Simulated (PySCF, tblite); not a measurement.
# C5H14B2O2: geometry, infrared bands and NMR shifts

What infrared bands and NMR shifts should C5H14B2O2 (`BOB(C)OCC(C)C`) show?

Programs: tblite 0.8.0 and PySCF 2.14.0, with density-fitted response routines of our own. Each step states its level of theory. These are calculated values for one molecule in the gas phase, unless marked as measured. Atoms are numbered from 0 throughout.

## Step 1: The molecule as given

23 atoms, charge 0, multiplicity 1; geometry from: force field or distance geometry start.

Bonds of the start (Å): B0–O1 1.48, O1–B2 1.47, B2–C3 1.56, B2–O4 1.47, O4–C5 1.38, C5–C6 1.52, C6–C7 1.51, C6–C8 1.50, B0–H9 1.20, B0–H10 1.19, C3–H11 1.13, C3–H12 1.10, C3–H13 1.09, C5–H14 1.12, C5–H15 1.10, C6–H16 1.13, C7–H17 1.12, C7–H18 1.11, C7–H19 1.10, C8–H20 1.11, C8–H21 1.13, C8–H22 1.10.

## Step 2: Geometry optimisation with GFN2-xTB

What the job is given:

```
{"job": {"kind": "relax", "xc": "GFN2-xTB", "basis": "xTB"}, "charge": 0, "multiplicity": 1}
B      3.585900     0.285400    -1.081300
O      2.108700     0.346700    -1.145700
B      1.637100    -0.253600     0.115500
C      2.682800    -0.880300     1.087800
O      0.233300    -0.671300     0.285200
C     -0.557500     0.417000    -0.023400
C     -2.040600     0.110500     0.110200
C     -2.748700     1.398700    -0.241300
C     -2.456100    -1.048700    -0.739800
H      4.157400     1.228600    -0.616900
H      4.178300    -0.741600    -1.187000
H      2.386500    -0.579100     2.135700
H      2.572600    -1.975100     1.096700
H      3.690500    -0.521200     0.865500
H     -0.327200     1.333100     0.569700
H     -0.407700     0.670700    -1.079200
H     -2.285400    -0.186400     1.172500
H     -2.001800     2.224100    -0.322100
H     -3.194600     1.313700    -1.256200
H     -3.467700     1.716400     0.532900
H     -1.771600    -1.918000    -0.621200
H     -3.487800    -1.420400    -0.471700
H     -2.491300    -0.822300    -1.816700
```

Run with:

```
OMP_NUM_THREADS=1 python probes_run.py task.json out
```

The driver reads the jobs from task.json and runs them one after another.

The program printed:

```text
step      E/eV     max force
  0    -775.37218    3.773
  1    -776.03906    2.407
  2    -776.36017    1.671
  3    -776.45522    1.112
  4    -776.55813    0.781
  5    -776.60248    0.700
  6    -776.73645    0.753
  7    -776.80482    0.670
  8    -776.88849    0.702
  9    -776.97941    0.642
 10    -777.06871    0.685
 11    -777.13620    0.574
 12    -777.18010    0.449
 13    -777.20910    0.486
 14    -777.24233    0.547
 15    -777.28061    0.561
 16    -777.31934    0.596
 17    -777.35578    0.492
 18    -777.38921    0.350
 19    -777.41846    0.448
 20    -777.44426    0.386
 21    -777.46982    0.375
 22    -777.49733    0.401
 23    -777.52477    0.350
 24    -777.54275    0.360
 25    -777.56113    0.410
 26    -777.57846    0.428
 27    -777.59272    0.276
 28    -777.60368    0.274
 29    -777.61468    0.317
 30    -777.63180    0.325
 31    -777.64458    0.263
 32    -777.65484    0.184
 33    -777.66189    0.170
 34    -777.66912    0.188
 35    -777.67642    0.184
 36    -777.68270    0.136
 37    -777.68789    0.163
 38    -777.69260    0.157
 39    -777.69666    0.201
 40    -777.70051    0.162
 41    -777.70418    0.144
 42    -777.70803    0.153
 43    -777.71191    0.158
 44    -777.71577    0.141
 45    -777.71909    0.157
 46    -777.72335    0.155
 47    -777.72764    0.181
 48    -777.73148    0.183
 49    -777.73437    0.113
 50    -777.73657    0.106
 51    -777.73833    0.104
 52    -777.74023    0.164
 53    -777.74258    0.146
 54    -777.74596    0.132
 55    -777.74933    0.142
 56    -777.75319    0.176
 57    -777.75711    0.218
 58    -777.76107    0.186
 59    -777.76401    0.127
 60    -777.76654    0.126
 61    -777.76850    0.090
 62    -777.77076    0.082
 63    -777.77203    0.100
 64    -777.77409    0.107
 65    -777.77583    0.090
 66    -777.77773    0.080
 67    -777.77923    0.076
 68    -777.78035    0.075
 69    -777.78114    0.094
 70    -777.78205    0.071
 71    -777.78314    0.071
 72    -777.78428    0.075
 73    -777.78486    0.057
 74    -777.78541    0.054
 75    -777.78581    0.054
 76    -777.78634    0.058
 77    -777.78696    0.064
 78    -777.78772    0.050
 79    -777.78855    0.061
 80    -777.78932    0.054
 81    -777.78996    0.055
 82    -777.79047    0.042
 83    -777.79086    0.040
 84    -777.79118    0.041
 85    -777.79147    0.036
 86    -777.79176    0.037
 87    -777.79208    0.036
 88    -777.79244    0.043
 89    -777.79286    0.052
 90    -777.79339    0.055
 91    -777.79404    0.049
 92    -777.79475    0.061
 93    -777.79543    0.073
 94    -777.79605    0.068
 95    -777.79666    0.060
 96    -777.79725    0.065
 97    -777.79771    0.056
 98    -777.79802    0.045
 99    -777.79829    0.047
100    -777.79864    0.046
101    -777.79923    0.057
102    -777.80008    0.078
103    -777.80094    0.082
104    -777.80160    0.063
105    -777.80218    0.057
106    -777.80281    0.052
107    -777.80375    0.062
108    -777.80454    0.051
109    -777.80506    0.040
110    -777.80541    0.052
111    -777.80575    0.054
112    -777.80610    0.034
113    -777.80643    0.031
114    -777.80662    0.023
115    -777.80680    0.031
116    -777.80698    0.033
117    -777.80714    0.031
118    -777.80730    0.025
119    -777.80745    0.029
120    -777.80760    0.027
121    -777.80776    0.023
122    -777.80791    0.026
123    -777.80808    0.028
124    -777.80826    0.027
125    -777.80839    0.026
126    -777.80846    0.021
127    -777.80851    0.014
128    -777.80857    0.013
129    -777.80863    0.016
130    -777.80870    0.019
131    -777.80877    0.022
132    -777.80888    0.025
133    -777.80903    0.024
134    -777.80919    0.024
135    -777.80932    0.024
136    -777.80945    0.028
137    -777.80957    0.024
138    -777.80972    0.025
139    -777.80988    0.027
140    -777.81004    0.026
141    -777.81020    0.025
142    -777.81037    0.029
143    -777.81057    0.025
144    -777.81078    0.027
145    -777.81094    0.021
146    -777.81105    0.022
147    -777.81116    0.025
148    -777.81130    0.022
149    -777.81141    0.024
150    -777.81149    0.020
151    -777.81156    0.017
152    -777.81163    0.017
153    -777.81169    0.016
154    -777.81174    0.016
155    -777.81180    0.017
156    -777.81189    0.021
157    -777.81202    0.022
158    -777.81216    0.023
159    -777.81231    0.028
160    -777.81247    0.024
161    -777.81263    0.024
162    -777.81280    0.020
163    -777.81293    0.021
164    -777.81301    0.021
165    -777.81307    0.018
166    -777.81312    0.011
167    -777.81316    0.008
```

Along the way: (not every step is listed)

```csv
step,energy from step 0 (eV),largest force (eV/Å)
0,0.0000,3.7732
1,-0.6669,2.4065
2,-0.9880,1.6709
3,-1.0830,1.1120
4,-1.1860,0.7809
5,-1.2303,0.6996
6,-1.3643,0.7527
7,-1.4326,0.6697
8,-1.5163,0.7022
23,-2.1526,0.3504
38,-2.3204,0.1569
53,-2.3704,0.1460
68,-2.4082,0.0752
83,-2.4187,0.0396
98,-2.4258,0.0452
113,-2.4343,0.0305
128,-2.4364,0.0130
143,-2.4384,0.0255
158,-2.4400,0.0234
162,-2.4406,0.0203
163,-2.4408,0.0207
164,-2.4408,0.0214
165,-2.4409,0.0177
166,-2.4409,0.0108
167,-2.4410,0.0081
```

Close pairs (by a distance rule), those that changed most:

```csv
bond,before (Å),after (Å),change (Å)
B0–O1,1.480,1.299,-0.181
O1–B2,1.474,1.329,-0.146
B2–O4,1.474,1.357,-0.118
C3–H11,1.130,1.085,-0.045
C8–H21,1.129,1.088,-0.041
B2–C3,1.559,1.599,+0.040
C6–H16,1.130,1.095,-0.035
O4–C5,1.380,1.413,+0.033
```

The end geometry stands in the next job.

## Step 3: Infrared spectrum with GFN2-xTB

What the job is given:

```
{"job": {"kind": "ir", "xc": "GFN2-xTB", "basis": "xTB"}, "charge": 0, "multiplicity": 1}
B      2.933100     0.629849    -1.549812
O      2.354130     0.065771    -0.533102
B      1.723902    -0.446999     0.518031
C      2.444575    -1.504894     1.476787
O      0.441849    -0.115169     0.812865
C     -0.344908     0.756263     0.026873
C     -1.820008     0.350714     0.124119
C     -2.693100     1.368642    -0.603252
C     -2.021964    -1.050305    -0.446867
H      3.510508     1.652283    -1.404611
H      2.879230     0.115465    -2.614020
H      1.997297    -1.507019     2.465393
H      2.346746    -2.510521     1.073902
H      3.506744    -1.300154     1.576085
H     -0.212739     1.780101     0.401962
H     -0.015611     0.732336    -1.020259
H     -2.087824     0.337651     1.185468
H     -2.567037     2.361751    -0.177942
H     -2.429199     1.410389    -1.658235
H     -3.740686     1.089695    -0.522044
H     -1.362209    -1.752792     0.055720
H     -3.050483    -1.374381    -0.306184
H     -1.797067    -1.061691    -1.511680
```

The program printed:

```text
mode    cm-1     km/mol
  1     -14.1      0.01
  2      46.1      0.12
  3      53.7      0.11
  4      71.0      0.62
  5      89.5      0.06
  6     115.3      0.34
  7     189.4      2.16
  8     205.2      0.37
  9     226.9      0.61
 10     253.3      0.93
 11     270.9      2.05
 12     300.8      0.00
 13     363.0      1.19
 14     412.9      2.02
 15     443.3     13.50
 16     456.7      7.66
 17     523.5      6.08
 18     712.7      8.95
 19     856.5      6.45
 20     871.9      2.87
 21     881.8     78.73
 22     890.1    118.49
 23     923.4      2.58
 24     948.8      3.81
 25     958.5     52.04
 26     974.7      4.69
 27     993.3      4.19
 28    1054.3     12.62
 29    1107.0    167.30
 30    1154.6     19.76
 31    1163.6     14.60
 32    1185.9      4.56
 33    1214.0    381.43
 34    1245.1     10.35
 35    1260.5    165.15
 36    1292.8      1.93
 37    1334.2      5.91
 38    1355.4      1.12
 39    1378.8     23.34
 40    1404.0      5.78
 41    1417.8      2.35
 42    1474.5      0.41
 43    1488.9      3.07
 44    1493.1      6.79
 45    1495.4      1.32
 46    1496.3      0.43
 47    1503.3      3.75
 48    1507.0      7.12
 49    1549.6    576.24
 50    2508.8    219.62
 51    2510.4    196.18
 52    2879.3     53.62
 53    2901.5     41.92
 54    2948.2     37.75
 55    3024.5      1.29
 56    3028.4     23.68
 57    3030.0     89.26
 58    3033.2     14.19
 59    3036.6     49.82
 60    3043.5     40.30
 61    3048.5     37.36
 62    3048.8     15.22
 63    3064.7     22.33
```

Which atoms move in the most intense modes:

```csv
cm⁻¹,km/mol,atoms
890,118.5,"H9 36 %, H10 36 %, B0 26 %"
1107,167.3,"B2 47 %, H10 14 %, H9 13 %"
1214,381.4,"B2 37 %, O4 23 %"
1260,165.2,"B2 27 %, H9 18 %, H10 18 %, B0 11 %"
1550,576.2,"O1 56 %, B0 29 %, B2 13 %"
2509,219.6,"H10 65 %, H9 24 %, B0 11 %"
2510,196.2,"H9 68 %, H10 28 %"
3030,89.3,"H18 50 %, H22 34 %"
```

## Step 4: Nuclear shieldings: PBE0/pcSseg-1

Settings changed since step 3:

```diff
@@ -1,2 +1,2 @@
-{"job": {"kind": "ir", "xc": "GFN2-xTB", "basis": "xTB"}, "charge": 0, "multiplicity": 1}
+{"job": {"kind": "nmr", "xc": "PBE0", "basis": "pcSseg-1"}, "charge": 0, "multiplicity": 1}
 B      2.933100     0.629849    -1.549812
```

With the program's defaults for keys left out, this is: GIAO PBE0/pcSseg-1 NMR shielding, non-relativistic, gas phase.

The program printed:

```text
coarse grid: 18456 points
cycle   1  E = -398.5008712617  dE =  9.619e-01  |g| = 8.556e-01  |ddm| = 3.944e+00
cycle   2  E = -398.3653852579  dE =  1.355e-01  |g| = 1.216e+00  |ddm| = 1.467e+00
cycle   3  E = -398.6420146529  dE = -2.766e-01  |g| = 1.226e-01  |ddm| = 9.570e-01
cycle   4  E = -398.6449098859  dE = -2.895e-03  |g| = 3.746e-02  |ddm| = 1.044e-01
cycle   5  E = -398.6452347944  dE = -3.249e-04  |g| = 6.863e-03  |ddm| = 3.184e-02
cycle   6  E = -398.6452449802  dE = -1.019e-05  |g| = 2.351e-03  |ddm| = 6.928e-03
cycle   7  E = -398.6452460727  dE = -1.093e-06  |g| = 6.630e-04  |ddm| = 1.867e-03
final grid: 176080 points
cycle   8  E = -398.7191229682  dE = -6.732e-05  |g| = 1.349e-02  |ddm| = 3.385e-02
cycle   9  E = -398.7190940837  dE =  2.888e-05  |g| = 1.863e-02  |ddm| = 2.018e-02
cycle  10  E = -398.7191604685  dE = -6.638e-05  |g| = 1.642e-03  |ddm| = 1.205e-02
cycle  11  E = -398.7191610519  dE = -5.834e-07  |g| = 2.659e-04  |ddm| = 1.570e-03
cycle  12  E = -398.7191610654  dE = -1.349e-08  |g| = 1.028e-04  |ddm| = 2.942e-04
cycle  13  E = -398.7191610673  dE = -1.915e-09  |g| = 4.984e-05  |ddm| = 1.024e-04
cycle  14  E = -398.7191610678  dE = -4.411e-10  |g| = 8.762e-06  |ddm| = 3.216e-05
converged SCF energy = -398.7191610678

GIAO shielding tensors (ppm)
atom      isotropic    diamagn.    paramagn.     s11        s22        s33       span
  0 B       59.275     195.951    -136.676     11.048     56.278    110.499     99.451
  1 O       59.496     392.520    -333.024    -67.487     42.281    203.695    271.182
  2 B       74.830     198.244    -123.414     51.197     81.653     91.639     40.442
  3 C      185.498     252.940     -67.442    175.630    183.468    197.396     21.766
  4 O      201.852     399.243    -197.391    104.204    209.924    291.427    187.222
  5 C      113.863     247.951    -134.088     84.470    108.430    148.688     64.217
  6 C      153.056     247.311     -94.254    143.991    153.669    161.508     17.517
  7 C      166.860     247.307     -80.447    152.436    158.370    189.774     37.338
  8 C      165.851     249.603     -83.753    149.857    161.126    186.568     36.711
  9 H       26.259      30.340      -4.080     25.538     25.802     27.437      1.900
 10 H       26.283      31.234      -4.951     25.498     25.986     27.365      1.867
 11 H       31.313      31.579      -0.266     26.680     30.190     37.070     10.390
 12 H       31.139      30.531       0.608     27.449     28.874     37.094      9.645
 13 H       31.524      28.098       3.426     27.169     29.144     38.259     11.090
 14 H       27.835      33.133      -5.298     22.460     29.213     31.831      9.371
 15 H       28.272      35.315      -7.043     23.134     29.833     31.849      8.714
 16 H       29.761      33.028      -3.268     26.382     28.168     34.731      8.349
 17 H       30.726      29.599       1.127     26.150     28.231     37.797     11.647
 18 H       31.223      30.382       0.840     27.443     29.465     36.760      9.316
 19 H       30.569      28.499       2.070     26.207     28.083     37.417     11.210
 20 H       29.966      32.741      -2.775     24.476     30.069     35.352     10.876
 21 H       30.701      30.480       0.221     26.460     28.039     37.603     11.144
 22 H       31.423      32.321      -0.899     28.495     28.978     36.796      8.301
```

It took 51 s on 1 thread of Arm Neoverse V1, shared host; peak memory 1 GiB.

Shifts follow as δ = σ(reference) − σ, with reference shieldings (ppm) from runs at the same level and on the same kind of geometry: 1H TMS 31.72, 13C TMS 186.9, 17O H2O 336.1, 11B BF3·OEt2 100.1. The references are single molecules in the gas phase, so shifts against H2O, NH3, PH3, H3PO4 or CFCl3 are not on the usual liquid scales and can be off by tens of ppm. Atoms listed in one row are averaged.

```csv
atoms,environment,σ (ppm),δ (ppm),δ scaled to CDCl3
C5,sp3 CH2 bonded to O,113.9,73.1,69.4
C6,sp3 CH,153.1,33.9,31.1
"C7, C8",methyl carbon,166.4,20.6,18.2
C3,methyl carbon bonded to B,185.5,1.4,-0.5
"H9, H10",hydrogen on a boron bonded to O,26.27,5.45,–
"H14, H15",hydrogen on an sp3 CH2 bonded to O,28.05,3.66,3.56
H16,hydrogen on an sp3 CH,29.76,1.96,1.95
"H17, H18, H19, H20, H21, H22",hydrogen on a methyl carbon,30.77,0.95,1.00
"H11, H12, H13",hydrogen on a methyl carbon bonded to B,31.33,0.39,0.47
B0,"boron bonded to O, 2 H",59.3,40.8,–
B2,"boron bonded to C, 2 O",74.8,25.2,–
O1,oxygen bonded to 2 B,59.5,276.6,–
O4,"oxygen bonded to C, B",201.9,134.2,–
```

The scaled column applies a straight-line fit of computed shieldings to shifts measured in CDCl3 (root-mean-square error 0.16 ppm for H, 1.9 ppm for C).

Charges from the same density, by scheme (e):

```csv
atoms,Mulliken,IAO,Hirshfeld,ESP fit
B0,0.24,0.17,0.18,0.40
O1,-0.36,-0.35,-0.17,-0.38
B2,0.58,0.51,0.27,0.79
C3,-0.53,-0.60,-0.20,-0.74
O4,-0.50,-0.40,-0.16,-0.49
C5,0.12,-0.05,0.01,-0.09
C6,-0.39,-0.09,-0.02,0.46
"C7, C8",-0.23,-0.42,-0.12,-0.60
```

Mayer bond orders: B0–O1 1.24, O1–B2 1.03, B2–C3 1.03, B2–O4 1.20, O4–C5 0.86, C5–C6 1.01, C6–C7 1.03, C6–C8 1.03.

## Step 5: Outcome

```
                                                               quantity                             value
                              strongest single infrared mode (GFN2-xTB)             1550 cm⁻¹, 576 km/mol
                                           zero-point energy (GFN2-xTB)                    119.7 kcal/mol
13C shifts against TMS (PBE0/pcSseg-1, means over atoms taken as alike)         73.1, 33.9, 20.6, 1.4 ppm
 1H shifts against TMS (PBE0/pcSseg-1, means over atoms taken as alike)  5.45, 3.66, 1.96, 0.95, 0.39 ppm
                            11B shifts against BF3·OEt2 (PBE0/pcSseg-1)                    40.8, 25.2 ppm
                                 17O shifts against H2O (PBE0/pcSseg-1)                  276.6, 134.2 ppm
```

The optimisation took 167 steps and gained 2.441 eV; among the close pairs (by a distance rule), B0–O1 changed most, from 1.480 to 1.299 Å. The lowest mode is slightly imaginary (14i cm⁻¹), a soft motion within the noise of the Hessian, so the minimum is not strictly shown. The strongest single mode, at 1550 cm⁻¹, moves mainly O1 and B0. GFN2-xTB is a fitted tight-binding method: band positions and strengths are rough. Its intensities can rank the bands wrongly. At PBE0/pcSseg-1: The widest tensor belongs to O1: span 271 ppm, with a paramagnetic part of -333 ppm.
